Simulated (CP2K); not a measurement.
# CH2Br (SMILES [CH2]Br): UHSE06-D4/ccGRB-D (core potential, admm exchange BECKE88X, admm type ADMM1, ngrids 4)

What is the vertical doublet–quartet gap of CH2Br at UHSE06-D4/ccGRB-D (core potential, admm exchange BECKE88X, admm type ADMM1, ngrids 4)? 

The calculation is run with CP2K 2026.2.

2 further runs of the same task are left out: 2 set aside as unsound or not needed.

## (1) The structure to begin with

CH2Br has 4 atoms, charge 0, and is taken as a doublet. As SMILES, `[CH2]Br`. Geometry: relaxed at GFN2-xTB.

Bond lengths: C1–Br2 1.833 Å, C1–H3 1.070 Å, C1–H4 1.070 Å. Angles: Br2–C1–H3 118.3°, Br2–C1–H4 118.4°, H3–C1–H4 123.2°.

## (2) The charge distribution at UHSE06-D4/ccGRB-D (core potential, admm exchange BECKE88X, admm type ADMM1, ngrids 4)

File qs.inp:

```
&GLOBAL
  PROJECT_NAME qs
  RUN_TYPE ENERGY_FORCE
  PRINT_LEVEL MEDIUM
&END GLOBAL

&FORCE_EVAL
  METHOD QUICKSTEP
  &DFT
    BASIS_SET_FILE_NAME BASIS_ccGRB_UZH
    BASIS_SET_FILE_NAME BASIS_ADMM_UZH
    POTENTIAL_FILE_NAME GTH_POTENTIALS
    MULTIPLICITY 2
    SPIN_POLARIZED T
    ! Quickstep
    &QS
      METHOD GAPW_XC
      EPS_DEFAULT 1.0E-10
    &END QS
    ! real-space grids
    &MGRID
      CUTOFF 320
      REL_CUTOFF 50
      NGRIDS 4
    &END MGRID
    &POISSON
      PERIODIC NONE
      POISSON_SOLVER MULTIPOLE
    &END POISSON
    &SCF
      SCF_GUESS ATOMIC
      EPS_SCF 1.0E-07
      MAX_SCF 30
      &OT
        MINIMIZER DIIS
        PRECONDITIONER FULL_ALL
      &END OT
      &OUTER_SCF
        EPS_SCF 1.0E-07
        MAX_SCF 5
      &END OUTER_SCF
    &END SCF
    &XC
      &XC_FUNCTIONAL
        &HYB_GGA_XC_HSE06
        &END HYB_GGA_XC_HSE06
      &END XC_FUNCTIONAL
      ! exact exchange
      &HF
        FRACTION 0.25
        &SCREENING
          EPS_SCHWARZ 1.0E-09
        &END SCREENING
        &INTERACTION_POTENTIAL
          POTENTIAL_TYPE SHORTRANGE
          OMEGA 0.11
        &END INTERACTION_POTENTIAL
        &MEMORY
          MAX_MEMORY 1050
        &END MEMORY
      &END HF
      &VDW_POTENTIAL
        POTENTIAL_TYPE PAIR_POTENTIAL
        &PAIR_POTENTIAL
          TYPE DFTD4
          REFERENCE_FUNCTIONAL HSE06
        &END PAIR_POTENTIAL
      &END VDW_POTENTIAL
    &END XC
    &AUXILIARY_DENSITY_MATRIX_METHOD
      ADMM_TYPE ADMM1
      EXCH_CORRECTION_FUNC BECKE88X
    &END AUXILIARY_DENSITY_MATRIX_METHOD
    &LOCALIZE
      METHOD JACOBI
      OPERATOR BERRY
      EPS_LOCALIZATION 1.0E-5
      &PRINT
        &WANNIER_CENTERS
          IONS+CENTERS T
          FILENAME =centres.xyz
        &END WANNIER_CENTERS
        &WANNIER_SPREADS
          FILENAME =spreads.txt
        &END WANNIER_SPREADS
      &END PRINT
    &END LOCALIZE
    ! extra output
    &PRINT
      &MOMENTS
        PERIODIC F
        REFERENCE COM
        MAX_MOMENT 2
      &END MOMENTS
      &MO_CUBES
        NLUMO 5
        NHOMO -1
        WRITE_CUBE F
      &END MO_CUBES
      &HIRSHFELD OFF
      &END HIRSHFELD
    &END PRINT
  &END DFT
  ! atoms, cell and kinds
  &SUBSYS
    &CELL
      ABC 7.6 9.5 9
      PERIODIC NONE
    &END CELL
    &COORD
      UNIT bohr
      C     -0.0090329    -0.3253164    -0.2090982
      Br     0.3130331     2.6169305     1.5915273
      H     -0.6966475    -0.2186602    -2.1078761
      H      0.3926473    -2.0729540     0.7254470
    &END COORD
    &TOPOLOGY
      &CENTER_COORDINATES
      &END CENTER_COORDINATES
    &END TOPOLOGY
    &KIND C
      BASIS_SET ORB ccGRB-D-q4
      BASIS_SET AUX_FIT admm-tzp-q4
      POTENTIAL GTH-PADE-q4
    &END KIND
    &KIND Br
      BASIS_SET ORB ccGRB-D-q7
      BASIS_SET AUX_FIT admm-tzp-q7
      POTENTIAL GTH-PADE-q7
    &END KIND
    &KIND H
      BASIS_SET ORB ccGRB-D-q1
      BASIS_SET AUX_FIT admm-tzp-q1
      POTENTIAL GTH-PADE-q1
    &END KIND
  &END SUBSYS
  ! extra output
  &PRINT
    &FORCES ON
    &END FORCES
  &END PRINT
&END FORCE_EVAL
```

Run with:

```sh
$ OMP_NUM_THREADS=1 cp2k.psmp qs.inp > qs.out
```

Standard output:

```text
CP2K| version string:                                       CP2K version 2026.2
[...]
 GLOBAL| Method name                                                        CP2K
[...]
 GLOBAL| Run type                                                   ENERGY_FORCE
[...]
 DFT| Spin unrestricted (spin-polarized) Kohn-Sham calculation               UKS
 DFT| Multiplicity                                                             2
[...]
 DFT| Charge                                                                   0
[...]
 FUNCTIONAL| HYB_GGA_XC_HSE06:
[...]
 QS| Method:                                                             GAPW_XC
[...]
 QS| Density cutoff [a.u.]:                                                160.0
[...]
 QS| Relative density cutoff [a.u.]:                                        25.0
[...]
                             - Atoms:                                          4
[...]
                             - Spherical basis functions:                     36
[...]
 Number of electrons:                                                          7
[...]
     1 OT DIIS     0.15E+00    6.7     0.12320833       -19.4656003647 -1.95E+01
[...]
    24 OT DIIS     0.15E+00    6.3     0.00000009       -20.3149931481 -3.08E-12
  *** SCF run converged in    24 steps ***
[...]
  Overlap energy of the core charge distribution:               0.00000205667694
  Self energy of the core charge distribution:                -43.40523600893494
  Core Hamiltonian energy:                                     11.22559261659281
  Hartree energy:                                              16.90081786129782
  Exchange-correlation energy:                                 -4.00778464562811
  Hartree-Fock Exchange energy:                                -0.95830579563191
  Dispersion energy:                                           -0.00126517136363
[...]
  Dipole moment [Debye]
    X= -0.1421498E+00 Y= -0.8908706E+00 Z= -0.5343815E+00  Total=      1.0485326
  Quadrupole moment [Debye*Angstrom]
[...]
 HOMO - LUMO gap [eV] :    5.983087
[...]
 ENERGY| Total FORCE_EVAL ( QS ) energy [hartree]            -20.314993148105081
 FORCES| Atomic forces [hartree/bohr]
 FORCES|   Atom     x               y               z               |f|
 FORCES|      1  1.77868750E-03  6.61610956E-03  3.49229754E-03   7.68978394E-03
 FORCES|      2  1.34372138E-03  1.19347375E-02  7.25690525E-03   1.40323277E-02
 FORCES|      3 -9.14782825E-03  3.63951787E-03 -2.51200560E-02   2.69804756E-02
 FORCES|      4  5.98523417E-03 -2.21553104E-02  1.42814594E-02   2.70303697E-02
 FORCES| Sum    -4.01852002E-05  3.50545287E-05 -8.93938669E-05
 FORCES| Total atomic force                                       1.04090988E-04
[...]
```

It also wrote centres.xyz:

```text
11
 Particles+Wannier centers. Iteration:1_0
  C         3.8756549838        4.4339199926        4.5259700065
 Br         4.0460849707        5.9908899942        5.4788199823
  H         3.5117850092        4.4903600228        3.5211800177
  H         4.0882149908        3.5091100058        5.0205100268
  X         3.7233099811       -3.1947151903       -3.7542879937
  X        -3.6312394837        3.8348757594       -4.1292726649
  X         3.6127350916        4.4798977507        3.8818952328
  X        -3.0406003601       -3.3871848835       -3.5702755296
  X        -3.6539383588       -4.2905072421       -3.9874411522
  X        -3.6865081719       -3.6418151893       -3.0417609791
  X        -3.5999618786        4.4326085243        4.4891355210
      10
 Particles+Wannier centers. Iteration:1_0
  C         3.8756549838        4.4339199926        4.5259700065
 Br         4.0460849707        5.9908899942        5.4788199823
  H         3.5117850092        4.4903600228        3.5211800177
  H         4.0882149908        3.5091100058        5.0205100268
  X        -3.7997296854       -3.1391767173       -3.7934480905
  X        -3.5765745216        3.8061519982       -4.1295969882
  X         3.6303813158        4.4820373943        3.8407415073
  X        -3.6719804214       -4.2503954734       -3.9604680086
  X        -3.1620748463       -3.6110027765       -3.6692627802
  X        -3.6007100223       -3.6557850425       -3.0275928099
```

It also wrote spreads.txt:

```text
7
1_0
     1      3.66678622      3.35220037
     2      2.28287025      2.15981471
     3      2.28861571      2.16260306
     4      3.61807257      3.28386577
     5      3.17918925      2.94488486
     6      3.68389615      3.36319530
     7      3.77845462      3.33405458
 Total    22.4978847555   20.6006186508
     6
1_0
     1      3.54336955      3.25133901
     2      2.23581990      2.11813000
     3      2.25036306      2.12889120
     4      3.20211176      2.96474457
     5      4.99671607      4.34751656
     6      3.70155883      3.38056011
 Total    19.9299391676   18.1911814478
```

Wall time 2.9 min (1 thread of AMD EPYC 7R43 (Zen 3), shared host); peak memory 0.76 GiB.

Atomic charges (e):

```
atom  Mulliken
  C1    -0.076
 Br2    -0.122
  H3    +0.099
  H4    +0.099
```

## (3) The quartet, same level

File gas.inp:

```
&GLOBAL
    PROJECT_NAME gas
    RUN_TYPE ENERGY_FORCE
    PRINT_LEVEL MEDIUM
&END GLOBAL

&FORCE_EVAL
    METHOD Quickstep
    &DFT
        BASIS_SET_FILE_NAME BASIS_ccGRB_UZH
        BASIS_SET_FILE_NAME BASIS_ADMM_UZH
        POTENTIAL_FILE_NAME GTH_POTENTIALS
        MULTIPLICITY 4
        LSD T
        ! Quickstep
        &QS
            METHOD GAPW_XC
            EPS_DEFAULT 1.0E-10
        &END QS
        ! real-space grids
        &MGRID
            CUTOFF 320
            REL_CUTOFF 50
            NGRIDS 4
        &END MGRID
        &POISSON
            PERIODIC NONE
            POISSON_SOLVER MULTIPOLE
        &END POISSON
        &SCF
            SCF_GUESS ATOMIC
            EPS_SCF 1.0E-07
            MAX_SCF 40
            &OT
                MINIMIZER DIIS
                PRECONDITIONER FULL_ALL
            &END OT
            &OUTER_SCF
                EPS_SCF 1.0E-07
                MAX_SCF 5
            &END OUTER_SCF
        &END SCF
        &XC
            &XC_FUNCTIONAL
                &HYB_GGA_XC_HSE06
                &END HYB_GGA_XC_HSE06
            &END XC_FUNCTIONAL
            &HF
                FRACTION 0.25
                &SCREENING
                    EPS_SCHWARZ 1.0E-09
                &END SCREENING
                &INTERACTION_POTENTIAL
                    POTENTIAL_TYPE SHORTRANGE
                    OMEGA 0.11
                &END INTERACTION_POTENTIAL
                &MEMORY
                    MAX_MEMORY 1050
                &END MEMORY
            &END HF
            &VDW_POTENTIAL
                POTENTIAL_TYPE PAIR_POTENTIAL
                &PAIR_POTENTIAL
                    TYPE DFTD4
                    REFERENCE_FUNCTIONAL HSE06
                &END PAIR_POTENTIAL
            &END VDW_POTENTIAL
        &END XC
        &AUXILIARY_DENSITY_MATRIX_METHOD
            ADMM_TYPE ADMM1
            EXCH_CORRECTION_FUNC BECKE88X
        &END AUXILIARY_DENSITY_MATRIX_METHOD
        &LOCALIZE
            METHOD JACOBI
            OPERATOR BERRY
            EPS_LOCALIZATION 1.0E-5
            ! extra output
            &PRINT
                &WANNIER_CENTERS
                    IONS+CENTERS T
                    FILENAME =centres.xyz
                &END WANNIER_CENTERS
                &WANNIER_SPREADS
                    FILENAME =spreads.txt
                &END WANNIER_SPREADS
            &END PRINT
        &END LOCALIZE
        &PRINT
            &MOMENTS
                PERIODIC F
                REFERENCE COM
                MAX_MOMENT 2
            &END MOMENTS
            &MO_CUBES
                NLUMO 3
                NHOMO -1
                WRITE_CUBE F
            &END MO_CUBES
            &HIRSHFELD OFF
            &END HIRSHFELD
        &END PRINT
    &END DFT
    ! atoms, cell and kinds
    &SUBSYS
        ! box in angstrom
        &CELL
            ABC 7.6 9.5 9
            PERIODIC NONE
        &END CELL
        &COORD
            UNIT bohr
            C     -0.0090329    -0.3253164    -0.2090982
            Br     0.3130331     2.6169305     1.5915273
            H     -0.6966475    -0.2186602    -2.1078761
            H      0.3926473    -2.0729540     0.7254470
        &END COORD
        &TOPOLOGY
            &CENTER_COORDINATES
            &END CENTER_COORDINATES
        &END TOPOLOGY
        &KIND C
            BASIS_SET ORB ccGRB-D-q4
            BASIS_SET AUX_FIT admm-tzp-q4
            POTENTIAL GTH-PADE-q4
        &END KIND
        &KIND Br
            BASIS_SET ORB ccGRB-D-q7
            BASIS_SET AUX_FIT admm-tzp-q7
            POTENTIAL GTH-PADE-q7
        &END KIND
        &KIND H
            BASIS_SET ORB ccGRB-D-q1
            BASIS_SET AUX_FIT admm-tzp-q1
            POTENTIAL GTH-PADE-q1
        &END KIND
    &END SUBSYS
    &PRINT
        &FORCES ON
        &END FORCES
    &END PRINT
&END FORCE_EVAL
```

Run with:

```sh
$ OMP_NUM_THREADS=1 cp2k.psmp -i gas.inp -o gas.out
```

Standard output:

```text
CP2K| version string:                                       CP2K version 2026.2
[...]
 GLOBAL| Method name                                                        CP2K
[...]
 GLOBAL| Run type                                                   ENERGY_FORCE
[...]
 DFT| Spin unrestricted (spin-polarized) Kohn-Sham calculation               UKS
 DFT| Multiplicity                                                             4
[...]
 DFT| Charge                                                                   0
[...]
 FUNCTIONAL| HYB_GGA_XC_HSE06:
[...]
 QS| Method:                                                             GAPW_XC
[...]
 QS| Density cutoff [a.u.]:                                                160.0
[...]
 QS| Relative density cutoff [a.u.]:                                        25.0
[...]
                             - Atoms:                                          4
[...]
                             - Spherical basis functions:                     36
[...]
 Number of electrons:                                                          8
[...]
     1 OT DIIS     0.15E+00    7.5     0.08617921       -19.4282938213 -1.94E+01
[...]
    29 OT DIIS     0.15E+00    5.8     0.00000009       -20.0708057743 -1.14E-11
  *** SCF run converged in    29 steps ***
[...]
  Overlap energy of the core charge distribution:               0.00000205667694
  Self energy of the core charge distribution:                -43.40523600893494
  Core Hamiltonian energy:                                     11.50437249341820
  Hartree energy:                                              16.87818269925660
  Exchange-correlation energy:                                 -4.02506791880189
  Hartree-Fock Exchange energy:                                -0.96321438821962
  Dispersion energy:                                           -0.00126517136363
[...]
  Dipole moment [Debye]
    X= -0.6157642E-01 Y= -0.2654560E+00 Z= -0.1451837E+00  Total=      0.3087667
  Quadrupole moment [Debye*Angstrom]
[...]
 HOMO - LUMO gap [eV] :    2.429543
[...]
 ENERGY| Total FORCE_EVAL ( QS ) energy [hartree]            -20.070805774328427
 FORCES| Atomic forces [hartree/bohr]
 FORCES|   Atom     x               y               z               |f|
 FORCES|      1 -9.30096191E-03 -9.62110647E-02 -5.94451625E-02   1.13476007E-01
 FORCES|      2  1.63660114E-02  1.45835172E-01  8.90474167E-02   1.71654263E-01
 FORCES|      3 -1.39322215E-02 -7.13568170E-03 -4.17889341E-02   4.46244301E-02
 FORCES|      4  6.81558450E-03 -4.24185253E-02  1.21362928E-02   4.46438471E-02
 FORCES| Sum    -5.15875074E-05  6.99003277E-05 -5.03870150E-05
 FORCES| Total atomic force                                       1.00429966E-04
[...]
```

Run time: 3.2 min. Hardware: 1 thread of AMD EPYC 7R43 (Zen 3), shared host; peak memory 0.76 GiB.

Atomic charges (e):

```
atom  Mulliken
  C1    -0.140
 Br2    +0.049
  H3    +0.045
  H4    +0.046
```

## (4) Outcome

Level: UHSE06-D4/ccGRB-D (core potential, admm exchange BECKE88X, admm type ADMM1, ngrids 4).

| quantity | value |
| --- | --- |
| doublet: total energy | -20.31499 Eh |
| doublet: dipole moment | 1.05 D |
| doublet: HOMO energy (highest over α and β) | -6.01 eV |
| doublet: LUMO energy (lowest over α and β) | -1.95 eV |
| doublet: dispersion energy | -3.32 kJ/mol |
| doublet: ⟨S²⟩ | 0.756 |
| doublet: largest force on an atom | 1.390 eV/Å |
| quartet: total energy | -20.07081 Eh |
| quartet: dipole moment | 0.31 D |
| quartet: HOMO energy (highest over α and β) | -1.60 eV |
| quartet: dispersion energy | -3.32 kJ/mol |
| quartet: ⟨S²⟩ | 3.756 |
| quartet: largest force on an atom | 8.827 eV/Å |
| vertical energy of the quartet above the doublet | 6.645 eV |

In words: At this shape the quartet lies 6.64 eV (153 kcal/mol) above the doublet. The largest force (doublet) is 1.39 eV/Å: the shape isn't a stationary point for this species at this level.
